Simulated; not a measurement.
# NbB3N4: one candidate of a structure search, part 2 of 4

Where does this trial cell of NbB3N4 go when cell and atoms are let free?

DFT PBE, scalar-relativistic, plane waves, PAW.

## (3) Coarse relaxation

File input.yaml:

```yaml
crystal:
  lattice:
    - [2.54467942, 0.0, 0.0]
    - [0.0, 2.54467942, 0.0]
    - [0.0, 0.0, 10.17871769]
  atoms:
    - { symbol: Nb, position: [0.0, 0.0, 0.0] }
    - { symbol: B, position: [0.0, 0.0, 0.25] }
    - { symbol: B, position: [0.0, 0.0, 0.5] }
    - { symbol: B, position: [0.0, 0.0, 0.75] }
    - { symbol: "N", position: [0.5, 0.5, 0.125] }
    - { symbol: "N", position: [0.5, 0.5, 0.375] }
    - { symbol: "N", position: [0.5, 0.5, 0.625] }
    - { symbol: "N", position: [0.5, 0.5, 0.875] }
basis:
  ecutwfc: 420
kpoints:
  mp_grid: { grid: [6, 6, 2] }
hamiltonian:
  xc: pbe
scf:
  occupations: { method: gaussian, width: 0.1 }
  lower_state_search: "off"
output:
  forces: true
  stress: true
  eigenvalues: true
relax:
  adjacent_minimum: "off"
  f_tol: 0.04
  max_steps: 70
  cell: { stress_tol: 0.4 }
```

Launch:

```bash
$ dft run input.yaml --threads 1 --pin off --max-ram 2048MiB --backend cpu --events-out ev --progress --plain --runs-dir out
```

What it wrote:

```text
Warning: RAYON_NUM_THREADS=1 ignored (pool sized by the plan → 1); use --threads N
Engine: dft, aarch64-unknown-linux-gnu
Pseudopotentials: kind: paw
Pseudopotential: Nb, paw, valence charge 13, recommended cutoff 420 eV (normal), Nb.paw
Pseudopotential: B, paw, valence charge 3, recommended cutoff 420 eV (normal), B.paw
Pseudopotential: N, paw, valence charge 5, recommended cutoff 420 eV (normal), N.paw
Functional definition: PBE
  parameter kappa = 0.804
  parameter beta = 0.06672455060314922
  exchange = pbe_x(kappa = kappa, mu = beta*pi^2/3)
  correlation = pbe_c(beta = beta)
Crystal: 8 atoms, lattice volume = 65.911 Å³
Basis set: ecut = 420 eV, 1319 PW (Γ), exchange–correlation on 36×36×144 points (8 copies of the dense FFT grid, shifted against one another)
Bands: 29, of which v1, the nominal top of the filled ones, is band 21 counted from 1 (20 counted from 0)
Symmetry: 16 space group operations
Space group: P4/mmm (ITA 123), of the structure as read, at distance tolerance 4.0e-5 Å
k-points: 20 of 72
Non-local potential: Nb, projectors of the file, l = 0: 3, l = 1: 2, l = 2: 2, l = 3: 1
Non-local potential: B, projectors of the file, l = 0: 2, l = 1: 2, l = 2: 1
Non-local potential: N, projectors of the file, l = 0: 2, l = 1: 2, l = 2: 1
PAW form: soft (Blöchl's): semilocal exchange-correlation on the pseudo side does not see the compensation charge
PAW one-centre angular grid: Nb, 590 points (default); XC on 64 Gauss nodes
PAW one-centre angular grid: B, 110 points (default); XC on 64 Gauss nodes
PAW one-centre angular grid: N, 110 points (default); XC on 64 Gauss nodes
Initial density: superposition of atomic densities (neutral atoms: chi_scale 0, normalization atom), corrected by the library's trained network
Initial wavefunctions: pseudopotential atomic-orbital guess
Functional: x = pbe(κ = 0.804, μ = 0.2195149727645171), c = pbe(β = 0.06672455060314922)
SCF iter   1: F=—  HF=-6540.163529 eV  |F-HF|=—  |Δ(HF+E_count)|=         —  Δρ=1.60e-2  dr2=1.70e0  ethr=1.77e-3  ⟨swp⟩=4.0  Hψ=2488  notcnv=0  defer=4
preconditioner: auto → Kerker (q_TF=auto, 2.531 Å⁻¹)  [metal: Δε(μ)=0.054 eV  Ē_g=9.471 eV  σ=0.100 eV  W_gap=0.29  n_scr=12 (ndim 8)  ℏωp=26.7 eV  f_vac=0.000  D(μ)=3.17/eV (n_scr^D=28)]
SCF iter   2: F=—  HF=-6540.112224 eV  |F-HF|=—  |Δ(HF+E_count)|=   5.13e-2  Δρ=9.72e-3  dr2=7.73e-1  ethr=1.77e-3  ⟨swp⟩=1.0  Hψ=740  notcnv=0  defer=4
SCF iter   3: F=—  HF=-6540.074701 eV  |F-HF|=—  |Δ(HF+E_count)|=   3.75e-2  Δρ=3.40e-3  dr2=1.11e-2  ethr=1.77e-3  ⟨swp⟩=1.7  Hψ=565  notcnv=0  defer=4
SCF iter   4: F=—  HF=-6540.073957 eV  |F-HF|=—  |Δ(HF+E_count)|=   7.44e-4  Δρ=1.43e-3  dr2=9.38e-3  ethr=2.64e-5  ⟨swp⟩=1.2  Hψ=739  notcnv=0  defer=27
SCF iter   5: F=—  HF=-6540.073623 eV  |F-HF|=—  |Δ(HF+E_count)|=   3.34e-4  Δρ=6.32e-4  dr2=2.70e-3  ethr=2.23e-5  ⟨swp⟩=1.0  Hψ=540  notcnv=0  defer=29
SCF iter   6: F=—  HF=-6540.073511 eV  |F-HF|=—  |Δ(HF+E_count)|=   1.12e-4  Δρ=2.50e-4  dr2=3.11e-4  ethr=6.42e-6  ⟨swp⟩=1.0  Hψ=529  notcnv=0  defer=29
SCF iter   7: F=—  HF=-6540.073496 eV  |F-HF|=—  |Δ(HF+E_count)|=   1.51e-5  Δρ=5.18e-5  dr2=1.35e-5  ethr=7.40e-7  ⟨swp⟩=1.0  Hψ=539  notcnv=0  defer=30
SCF iter   8: F=—  HF=-6540.073628 eV  |F-HF|=—  |Δ(HF+E_count)|=   1.31e-4  Δρ=1.10e-5  dr2=2.60e-7  ethr=3.21e-8  ⟨swp⟩=1.4  Hψ=539  notcnv=0  defer=30
SCF iter   9: F=-6540.073628 eV  HF=-6540.073628 eV  |F-HF|=9.37e-10  |Δ(HF+E_count)|=   2.22e-8  Δρ=1.57e-6  dr2=1.74e-9  ethr=2.38e-10  ⟨swp⟩=8.4  Hψ=2194  notcnv=0
SCF 1 converged in 9 iterations: F = -6540.073628 eV  dr2 = 1.74e-9
relax step   1: F+E_penalty+E_count = -6540.07362754 eV  Δ(F+E_penalty+E_count) = +0.000e0 eV  max|allowed force component| = 4.645e-1 eV/Å  Δτ_max = 0.0000 Å  P = -2.089 GPa  Ω = 65.911 Å³  (9 SCF iters, dr2 threshold 1.00e-7 eV, accepted)
Crystal: 8 atoms, lattice volume = 65.170 Å³
Basis set: ecut = 420 eV, 1293 PW (Γ), exchange–correlation on 36×36×144 points (8 copies of the dense FFT grid, shifted against one another)
Initial density: handed on by an earlier stage of this run
Initial wavefunctions: those handed on with the density
iter 1 solved again at ethr=4.21e-4 eV; its pass at ethr=3.10e-3 eV (dr2=1.77e-1 eV) is discarded
SCF iter   1: F=—  HF=-6540.649066 eV  |F-HF|=—  |Δ(HF+E_count)|=         —  Δρ=1.84e-2  dr2=1.77e-1  ethr=4.21e-4  ⟨swp⟩=1.4  Hψ=3497  notcnv=0
preconditioner: auto → Kerker (q_TF=auto, 2.536 Å⁻¹)  [metal: Δε(μ)=0.039 eV  Ē_g=9.521 eV  σ=0.100 eV  W_gap=0.22  n_scr=18 (ndim 8)  ℏωp=26.8 eV  f_vac=0.000  D(μ)=4.85/eV (n_scr^D=66)]
SCF iter   2: F=—  HF=-6540.618778 eV  |F-HF|=—  |Δ(HF+E_count)|=   3.03e-2  Δρ=9.10e-3  dr2=5.11e-2  ethr=4.21e-4  ⟨swp⟩=1.0  Hψ=580  notcnv=0
SCF iter   3: F=—  HF=-6540.606206 eV  |F-HF|=—  |Δ(HF+E_count)|=   1.26e-2  Δρ=1.12e-3  dr2=1.74e-3  ethr=1.22e-4  ⟨swp⟩=2.5  Hψ=887  notcnv=0
SCF iter   4: F=—  HF=-6540.606051 eV  |F-HF|=—  |Δ(HF+E_count)|=   1.55e-4  Δρ=3.14e-4  dr2=8.35e-5  ethr=4.14e-6  ⟨swp⟩=1.0  Hψ=596  notcnv=0
SCF iter   5: F=—  HF=-6540.606083 eV  |F-HF|=—  |Δ(HF+E_count)|=   3.26e-5  Δρ=3.97e-5  dr2=1.11e-6  ethr=1.99e-7  ⟨swp⟩=1.7  Hψ=675  notcnv=0
SCF iter   6: F=-6540.606083 eV  HF=-6540.606083 eV  |F-HF|=1.69e-8  |Δ(HF+E_count)|=   1.27e-7  Δρ=1.05e-5  dr2=6.09e-8  ethr=1.90e-9  ⟨swp⟩=6.3  Hψ=2297  notcnv=0
the search or the solves at the SCF's close seem to have found levels that the self-consistency loop had missed (the run counts 1). By its estimate they hold under 1e-12 electrons; where the run keeps them, the occupations were computed again with them
SCF 2 converged in 6 iterations: F = -6540.606083 eV  dr2 = 6.09e-8
relax step   2: F+E_penalty+E_count = -6540.60608322 eV  Δ(F+E_penalty+E_count) = -5.325e-1 eV  max|allowed force component| = 1.242e0 eV/Å  Δτ_max = 0.0304 Å  P = -2.285 GPa  Ω = 65.170 Å³  energy of the carried Pulay correction = +2.878e-3 eV  (6 SCF iters, dr2 threshold 8.00e-7 eV, accepted)
Crystal: 8 atoms, lattice volume = 63.675 Å³
Basis set: ecut = 420 eV, 1251 PW (Γ), exchange–correlation on 36×36×144 points (8 copies of the dense FFT grid, shifted against one another)
iter 1 solved again at ethr=8.85e-4 eV; its pass at ethr=3.10e-3 eV (dr2=3.72e-1 eV) is discarded
SCF iter   1: F=—  HF=-6541.553765 eV  |F-HF|=—  |Δ(HF+E_count)|=         —  Δρ=2.24e-2  dr2=3.74e-1  ethr=8.85e-4  ⟨swp⟩=1.1  Hψ=3559  notcnv=0
preconditioner: auto → Resta (q_TF=auto, 2.545 Å⁻¹)  ε∞=8.8  [insulator: Δε(μ)=0.109 eV  Ē_g=9.711 eV  σ=0.100 eV  W_gap=0.55  n_scr=18 (ndim 8)  ℏωp=27.1 eV  f_vac=0.000  D(μ)=2.22/eV (n_scr^D=18)  ε∞_Penn≈8.8]
SCF iter   2: F=—  HF=-6541.492862 eV  |F-HF|=—  |Δ(HF+E_count)|=   6.09e-2  Δρ=1.07e-2  dr2=7.96e-2  ethr=8.85e-4  ⟨swp⟩=2.0  Hψ=628  notcnv=0
preconditioner: auto → Kerker (q_TF=auto, 2.545 Å⁻¹)  [metal: Δε(μ)=0.080 eV  Ē_g=9.744 eV  σ=0.100 eV  W_gap=0.43  n_scr=18 (ndim 8)  ℏωp=27.1 eV  f_vac=0.000  D(μ)=2.37/eV (n_scr^D=18)]
SCF iter   3: F=—  HF=-6541.474230 eV  |F-HF|=—  |Δ(HF+E_count)|=   1.86e-2  Δρ=1.79e-3  dr2=2.03e-3  ethr=1.89e-4  ⟨swp⟩=1.7  Hψ=719  notcnv=0
SCF iter   4: F=—  HF=-6541.473617 eV  |F-HF|=—  |Δ(HF+E_count)|=   6.13e-4  Δρ=4.42e-4  dr2=1.51e-4  ethr=4.84e-6  ⟨swp⟩=2.5  Hψ=896  notcnv=0
SCF iter   5: F=—  HF=-6541.473521 eV  |F-HF|=—  |Δ(HF+E_count)|=   9.61e-5  Δρ=6.40e-5  dr2=3.03e-6  ethr=3.58e-7  ⟨swp⟩=2.4  Hψ=867  notcnv=0
SCF iter   6: F=-6541.473521 eV  HF=-6541.473521 eV  |F-HF|=2.19e-7  |Δ(HF+E_count)|=   1.78e-7  Δρ=1.45e-5  dr2=3.04e-7  ethr=1.90e-9  ⟨swp⟩=6.5  Hψ=2434  notcnv=0
SCF 3 converged in 6 iterations: F = -6541.473521 eV  dr2 = 3.04e-7
relax step   3: F+E_penalty+E_count = -6541.47352110 eV  Δ(F+E_penalty+E_count) = -8.674e-1 eV  max|allowed force component| = 2.468e0 eV/Å  Δτ_max = 0.1075 Å  P = -0.149 GPa  Ω = 63.675 Å³  energy of the carried Pulay correction = +8.786e-3 eV  (6 SCF iters, dr2 threshold 8.00e-7 eV, accepted)
[... from here on, the SCF cycles and remarks between the steps are left out ...]
relax step   4: F+E_penalty+E_count = -6542.56324033 eV  Δ(F+E_penalty+E_count) = -1.090e0 eV  max|allowed force component| = 2.629e0 eV/Å  Δτ_max = 0.1391 Å  P = +4.185 GPa  Ω = 62.441 Å³  energy of the carried Pulay correction = +1.377e-2 eV  (6 SCF iters, dr2 threshold 8.00e-7 eV, accepted)
relax step   5: F+E_penalty+E_count = -6543.85784595 eV  Δ(F+E_penalty+E_count) = -1.295e0 eV  max|allowed force component| = 2.015e0 eV/Å  Δτ_max = 0.1944 Å  P = +6.567 GPa  Ω = 62.473 Å³  energy of the carried Pulay correction = +1.364e-2 eV  (7 SCF iters, dr2 threshold 8.00e-7 eV, accepted)
relax step   6: F+E_penalty+E_count = -6544.04324667 eV  Δ(F+E_penalty+E_count) = -1.854e-1 eV  max|allowed force component| = 2.925e0 eV/Å  Δτ_max = 0.1925 Å  P = +8.798 GPa  Ω = 64.618 Å³  energy of the carried Pulay correction = +5.044e-3 eV  (8 SCF iters, dr2 threshold 8.00e-7 eV, accepted)
relax step   7: F+E_penalty+E_count = -6545.33027853 eV  Δ(F+E_penalty+E_count) = -1.287e0 eV  max|allowed force component| = 2.510e0 eV/Å  Δτ_max = 0.1998 Å  P = -6.443 GPa  Ω = 68.444 Å³  energy of the carried Pulay correction = -9.600e-3 eV  (7 SCF iters, dr2 threshold 8.00e-7 eV, accepted)
relax step   8: F+E_penalty+E_count = -6546.74430954 eV  Δ(F+E_penalty+E_count) = -1.414e0 eV  max|allowed force component| = 3.491e0 eV/Å  Δτ_max = 0.1972 Å  P = -6.199 GPa  Ω = 68.351 Å³  energy of the carried Pulay correction = -9.254e-3 eV  (7 SCF iters, dr2 threshold 8.00e-7 eV, accepted)
relax step   9: F+E_penalty+E_count = -6548.33733264 eV  Δ(F+E_penalty+E_count) = -1.593e0 eV  max|allowed force component| = 3.019e0 eV/Å  Δτ_max = 0.1973 Å  P = -4.807 GPa  Ω = 68.089 Å³  energy of the carried Pulay correction = -8.276e-3 eV  (7 SCF iters, dr2 threshold 8.00e-7 eV, accepted)
relax step  10: F+E_penalty+E_count = -6549.42031307 eV  Δ(F+E_penalty+E_count) = -1.083e0 eV  max|allowed force component| = 1.824e0 eV/Å  Δτ_max = 0.1910 Å  P = +2.621 GPa  Ω = 66.904 Å³  energy of the carried Pulay correction = -3.808e-3 eV  (8 SCF iters, dr2 threshold 8.00e-7 eV, accepted)
relax step  11: F+E_penalty+E_count = -6549.86030911 eV  Δ(F+E_penalty+E_count) = -4.400e-1 eV  max|allowed force component| = 1.090e0 eV/Å  Δτ_max = 0.0716 Å  P = -2.826 GPa  Ω = 67.793 Å³  energy of the carried Pulay correction = -7.167e-3 eV  (8 SCF iters, dr2 threshold 8.00e-7 eV, accepted)
relax step  12: F+E_penalty+E_count = -6549.95517499 eV  Δ(F+E_penalty+E_count) = -9.487e-2 eV  max|allowed force component| = 2.997e-1 eV/Å  Δτ_max = 0.0419 Å  P = +1.742 GPa  Ω = 65.472 Å³  energy of the carried Pulay correction = +1.702e-3 eV  (10 SCF iters, dr2 threshold 8.00e-7 eV, accepted)
relax step  13: F+E_penalty+E_count = -6549.95648506 eV  Δ(F+E_penalty+E_count) = -1.310e-3 eV  max|allowed force component| = 3.765e-1 eV/Å  Δτ_max = 0.0390 Å  P = +1.084 GPa  Ω = 66.144 Å³  energy of the carried Pulay correction = -8.983e-4 eV  (7 SCF iters, dr2 threshold 8.00e-7 eV, accepted)
relax step  14: F+E_penalty+E_count = -6549.96026046 eV  Δ(F+E_penalty+E_count) = -3.775e-3 eV  max|allowed force component| = 1.114e-1 eV/Å  Δτ_max = 0.0259 Å  P = -1.106 GPa  Ω = 66.390 Å³  energy of the carried Pulay correction = -1.841e-3 eV  (6 SCF iters, dr2 threshold 8.00e-7 eV, accepted)
relax step  15: F+E_penalty+E_count = -6549.96302021 eV  Δ(F+E_penalty+E_count) = -2.760e-3 eV  max|allowed force component| = 9.384e-3 eV/Å  Δτ_max = 0.0068 Å  P = -0.011 GPa  Ω = 66.182 Å³  energy of the carried Pulay correction = -1.044e-3 eV  (6 SCF iters, dr2 threshold 8.00e-7 eV, accepted)
Initial wavefunctions: pseudopotential atomic-orbital guess (no wavefunctions were taken with the density)
iter 1 solved again at ethr=1.14e-7 eV; its pass at ethr=3.10e-3 eV (dr2=4.81e-5 eV) is discarded
SCF iter   1: F=—  HF=-6549.969461 eV  |F-HF|=—  |Δ(HF+E_count)|=         —  Δρ=2.94e-4  dr2=8.64e-6  ethr=1.14e-7  ⟨swp⟩=3.0  Hψ=4022  notcnv=0
preconditioner: auto → Kerker (q_TF=auto, 2.529 Å⁻¹)  [metal: Δε(μ)=0.034 eV  Ē_g=11.289 eV  σ=0.100 eV  W_gap=0.19  n_scr=18 (ndim 8)  ℏωp=26.6 eV  f_vac=0.000  D(μ)=6.13/eV (n_scr^D=84)]
SCF iter   2: F=—  HF=-6549.969497 eV  |F-HF|=—  |Δ(HF+E_count)|=   3.63e-5  Δρ=1.55e-4  dr2=2.04e-6  ethr=2.06e-8  ⟨swp⟩=2.1  Hψ=912  notcnv=0
SCF iter   3: F=—  HF=-6549.969506 eV  |F-HF|=—  |Δ(HF+E_count)|=   8.73e-6  Δρ=1.31e-5  dr2=2.90e-8  ethr=4.87e-9  ⟨swp⟩=2.0  Hψ=922  notcnv=0
iter 4 did not close the SCF: its close was put off for the readings that it lacked (scf_convergence_deferred on its scf_iter line)
SCF iter   4: F=-6549.969506 eV  HF=-6549.969506 eV  |F-HF|=1.83e-9  |Δ(HF+E_count)|=   5.13e-8  Δρ=1.63e-6  dr2=3.07e-9  ethr=6.90e-11  ⟨swp⟩=2.0  Hψ=914  notcnv=0
iter 5 did not close the SCF: its close was put off for the readings that it lacked (scf_convergence_deferred on its scf_iter line)
SCF iter   5: F=-6549.969506 eV  HF=-6549.969506 eV  |F-HF|=6.09e-11  |Δ(HF+E_count)|=  1.84e-10  Δρ=3.63e-7  dr2=1.22e-10  ethr=7.32e-12  ⟨swp⟩=1.9  Hψ=768  notcnv=0
SCF iter   6: F=-6549.969506 eV  HF=-6549.969506 eV  |F-HF|=2.73e-12  |Δ(HF+E_count)|=  4.55e-12  Δρ=1.15e-7  dr2=8.46e-12  ethr=1.00e-12  ⟨swp⟩=2.0  Hψ=1615  notcnv=0
SCF 16 converged in 6 iterations: F = -6549.969506 eV  dr2 = 8.46e-12
relax step  16: F+E_penalty+E_count = -6549.96950590 eV  Δ(F+E_penalty+E_count) = -6.486e-3 eV  max|allowed force component| = 9.711e-3 eV/Å  Δτ_max = 0.0000 Å  P = +0.084 GPa  Ω = 66.182 Å³  stress off target by 2.48e-1 GPa  SCF on the basis re-selected at this cell (its energy is not comparable with the rows above)  (6 SCF iters)
basis re-selected at this cell: Δ(F+E_penalty+E_count) = -6.486e-3 eV, ΔP = +0.095 GPa vs the last step (what re-selecting the basis moved, of the pressure what is left beyond the Pulay correction that the steps carried, after the strain that the cell walked since its last selection, with what the two solves' SCF thresholds leave and, on support functions, any second-order correction that the steps lacked; it is no measure of the basis error at this ecutwfc). This SCF's stress stands 2.48e-1 GPa from its target on what of the cell is left free (relax.cell.stress_tol is 4.00e-1 GPa) and its largest allowed force component is 9.71e-3 eV/Å (relax.f_tol is 4.00e-2 eV/Å): within both
SCF converged after 6 iterations
Free energy (F): -6549.969506 eV
Harris-Foulkes:  -6549.969506 eV  (|F-HF|=2.73e-12)
Internal energy: -6549.938859 eV  (E = F + TS)
E sigma→0 (E₀):  -6549.954183 eV
Entropy (-TS):   -0.030646 eV (-3.831 meV/atom)
Fermi energy:    12.190797 eV
--- Per-component energies (eV) ---
  E_band       = -33.412004
  E_kinetic    = 1052.571200
  E_local      = -3294.395385  (includes V_loc(G=0)·N_el)
  E_nonlocal   = 338.765189
  E_hartree    = 1343.828814
  E_xc         = -508.427690
  E_vxc        = -628.294466  (∫ρ·V_xc dr)
  E_paw        = -3816.120793  (= ΣΔE_a)
  E_vpaw       = -189.716549  (= ΣTr[D̂ρ^β])
  E_aug_tail   = 0.000358  (compensation charges beyond the density's cutoff)
  E_ewald      = -1666.160552
  E_smearing   = -0.030646  (= −TS)
  E_closure    = 0.000000  (closes the sum)
  Σ components = -6549.969506   (vs F -6549.969506, Δ=0.00e0)
--- Forces (eV/Å), atoms counted from 1 ---
  atom   1  Nb     0.00000000     0.00000000     0.00000000
  atom   2  B      0.00000000     0.00000000    -0.00241101
  atom   3  B      0.00000000     0.00000000     0.00000000
  atom   4  B      0.00000000     0.00000000     0.00241101
  atom   5  N      0.00000000     0.00000000    -0.00971061
  atom   6  N     -0.00000000     0.00000000     0.00431468
  atom   7  N     -0.00000000     0.00000000    -0.00431468
  atom   8  N      0.00000000     0.00000000     0.00971061
  max |Σ_I F_I| component: 3.88e-26 eV/Å
--- Stress (GPa, compression-positive) ---
        0.247637       0.000000       0.000000
        0.000000       0.247637       0.000000
        0.000000       0.000000      -0.241815
  P = ⅓ Tr σ = 0.0845 GPa (0.845 kbar)
--- Band table (eV; the first three rows and the last of 20) ---
  k-point 0: bands = ["-42.8209", "-19.0837", "-17.9234", "-17.9234", "-8.3966", "-7.9956", "-2.5960", "-1.0478", "1.3774", "4.8718", "5.3304", "8.0501", "8.0501", "8.4333", "8.4617", "8.4617", "9.2187", "10.9965", "11.4227", "11.4227", "12.5343", "12.5343", "14.3946", "15.0260", "17.3278", "17.6849", "17.6849", "18.6847", "18.8798"]
  k-point 1: bands = ["-42.8209", "-19.0837", "-17.9234", "-17.9234", "-8.3871", "-8.0084", "-2.4366", "-1.4174", "2.4886", "2.8986", "7.1821", "8.0338", "8.0338", "8.2096", "8.4334", "8.4887", "8.4887", "11.1978", "11.3514", "11.3514", "12.6251", "12.6251", "14.3779", "15.0362", "17.3278", "17.4305", "17.4305", "18.9795", "19.2810"]
  k-point 2: bands = ["-42.7436", "-18.9802", "-18.5589", "-17.8645", "-8.0448", "-7.7722", "-2.0640", "-0.9142", "1.8374", "4.7342", "5.5733", "6.4286", "6.5198", "8.3664", "8.5754", "8.9010", "9.0444", "10.5902", "11.0848", "11.8265", "12.1047", "12.4348", "15.2629", "15.7592", "16.2418", "17.1331", "18.0276", "18.1708", "18.2689"]
  k-point 19: bands = ["-42.2066", "-19.7074", "-19.7074", "-18.3373", "-6.0645", "-5.7358", "-0.6034", "2.1135", "3.5225", "3.5225", "4.2642", "4.2642", "5.4184", "6.6723", "6.6723", "7.1153", "7.6030", "8.3098", "9.2011", "9.2011", "11.6547", "11.8139", "12.1262", "12.1262", "15.4875", "16.3448", "18.3375", "18.3375", "18.7603"]
--- Relaxed structure (15 steps of the walk, 15 accepted, 1 SCFs on fresh bases) ---
  F+E_penalty+E_count = -6549.96950590 eV   max|allowed force component| = 9.711e-3 eV/Å   (the final SCF, on the basis selected at the relaxed cell)
  cell:  # Å, volume = 66.1821 Å³
    - [2.6046427501682863, 2.4568511727212234e-33, 0.0]
    - [3.427459043425905e-33, 2.6046427501682863, 0.0]
    - [0.0, 0.0, 9.755383231385316]
  atoms:
    - { symbol: Nb, position: [-5.947041561913575e-34, -5.598737279042452e-36, 6.39099465476287e-20] }
    - { symbol: B, position: [-6.771885232330917e-34, -2.9379512454381183e-36, 0.32921491857297636] }
    - { symbol: B, position: [8.755279488213481e-34, -4.432795621261664e-35, 0.49999999999999994] }
    - { symbol: B, position: [-8.140711825174037e-34, 5.973834199057507e-35, 0.6707850814270232] }
    - { symbol: N, position: [0.5, 0.5, 0.12458253843583034] }
    - { symbol: N, position: [0.5, 0.5, 0.2694937553791107] }
    - { symbol: N, position: [0.5, 0.5, 0.7305062446208893] }
    - { symbol: N, position: [0.5, 0.5, 0.8754174615641697] }
```

Wall time 36 s (1 thread of Arm Neoverse V2, shared host); peak memory 0.35 GiB.

Relaxation path:

| step | E - E(step 1) (eV/cell) | largest force component (eV/Å) | pressure (GPa) | volume (Å³) |
| --- | --- | --- | --- | --- |
| 1 | 0.0000 | 0.4645 | -2.09 | 65.91 |
| 2 | -0.5325 | 1.2419 | -2.28 | 65.17 |
| 3 | -1.3999 | 2.4679 | -0.15 | 63.68 |
| 4 | -2.4896 | 2.6293 | 4.18 | 62.44 |
| 5 | -3.7842 | 2.0149 | 6.57 | 62.47 |
| 6 | -3.9696 | 2.9250 | 8.80 | 64.62 |
| 7 | -5.2567 | 2.5096 | -6.44 | 68.44 |
| 8 | -6.6707 | 3.4907 | -6.20 | 68.35 |
| 9 | -8.2637 | 3.0191 | -4.81 | 68.09 |
| 10 | -9.3467 | 1.8241 | 2.62 | 66.90 |
| 11 | -9.7867 | 1.0899 | -2.83 | 67.79 |
| 12 | -9.8815 | 0.2997 | 1.74 | 65.47 |
| 13 | -9.8829 | 0.3765 | 1.08 | 66.14 |
| 14 | -9.8866 | 0.1114 | -1.11 | 66.39 |
| 15 | -9.8894 | 0.0094 | -0.01 | 66.18 |
| 16 | -9.8959 | 0.0097 | 0.08 | 66.18 |

Step 1 is the start. Step 16 repeats the geometry before it on a plane-wave basis chosen anew for that cell, so its energy need not be comparable with the rows above.

|  | before | after | change |
| --- | --- | --- | --- |
| a (Å) | 2.545 | 2.605 | +2.4 % |
| b (Å) | 2.545 | 2.605 | +2.4 % |
| c (Å) | 10.179 | 9.755 | -4.2 % |
| volume (Å³/atom) | 8.24 | 8.27 | +0.4 % |
| shortest distance (Å) | 2.204 | 1.414 | -35.9 % |
| space group (0.01 Å) | P4/mmm | P4/mmm | same |

The run keeps the 16 symmetry operations of the start, so it could not have lowered the symmetry.

[end of part 2 of 4]
